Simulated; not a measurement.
# GeF2: the cost of one run

Program: an electronic-structure code. Level of theory: DFT PBE, scalar-relativistic, plane waves, PAW. These are calculated values, not measurements.

2 further runs of the same task are left out: 1 that didn't finish, 1 set aside as unsound or not needed.

### 1 The starting structure

Symmetry: Pmmm, No. 47, orthorhombic system. Conventional cell: a = 2.390 Å, b = 2.882 Å, c = 4.502 Å, α = 90.00°, β = 90.00°, γ = 90.00°. Ge (site symmetry mmm) is surrounded by 2 F at 0.92 Å. F (site symmetry m2m) has 1 Ge at 0.92 Å and 1 F at 1.04 Å as nearest neighbours.

As a file:

```cif
data_structure
_symmetry_space_group_name_H-M 'Pmmm'
_symmetry_Int_Tables_number 47
_cell_length_a 2.3904
_cell_length_b 2.8816
_cell_length_c 4.5016
_cell_angle_alpha 90.000
_cell_angle_beta 90.000
_cell_angle_gamma 90.000
_cell_volume 31.01
loop_
_atom_site_label
_atom_site_type_symbol
_atom_site_symmetry_multiplicity
_atom_site_Wyckoff_symbol
_atom_site_fract_x
_atom_site_fract_y
_atom_site_fract_z
_atom_site_occupancy
Ge1 Ge 1 b 0.50000 0.00000 0.00000 1
F1 F 2 o 0.50000 0.32008 0.00000 1
```

A structure generator made this guess: random cell by space group and Wyckoff sites (Pmmm, No. 47). The dimensions are guesses.

### 2 The guess as it stands, on a coarse mesh

The input, input.yaml:

```yaml
crystal:
  lattice:
    - [2.39035241, 0.0, 0.0]
    - [0.0, 2.88157137, 0.0]
    - [0.0, 0.0, 4.50164575]
  atoms:
    - { symbol: Ge, position: [0.5, 0.0, 0.0] }
    - { symbol: F, position: [0.5, 0.32007885, 0.0] }
    - { symbol: F, position: [0.5, 0.67992115, 0.0] }
basis:
  ecutwfc: 420
kpoints:
  mp_grid: { grid: [8, 6, 4] }
hamiltonian:
  xc: pbe
scf:
  occupations: { method: gaussian, width: 0.1 }
  lower_state_search: "off"
output:
  forces: true
  stress: true
  eigenvalues: true
```

On the command line:

```console
> dft run input.yaml --threads 1 --pin off --max-ram 2048MiB --backend cpu --events-out ev --progress --plain --runs-dir out
```

**Question.** How long does this run take on 1 thread of Intel Xeon Platinum 8259CL at 2.50GHz (Skylake/Cascade Lake), shared host, and how much memory does it need?

About 2.6 s, with a peak of 0.38 GiB.
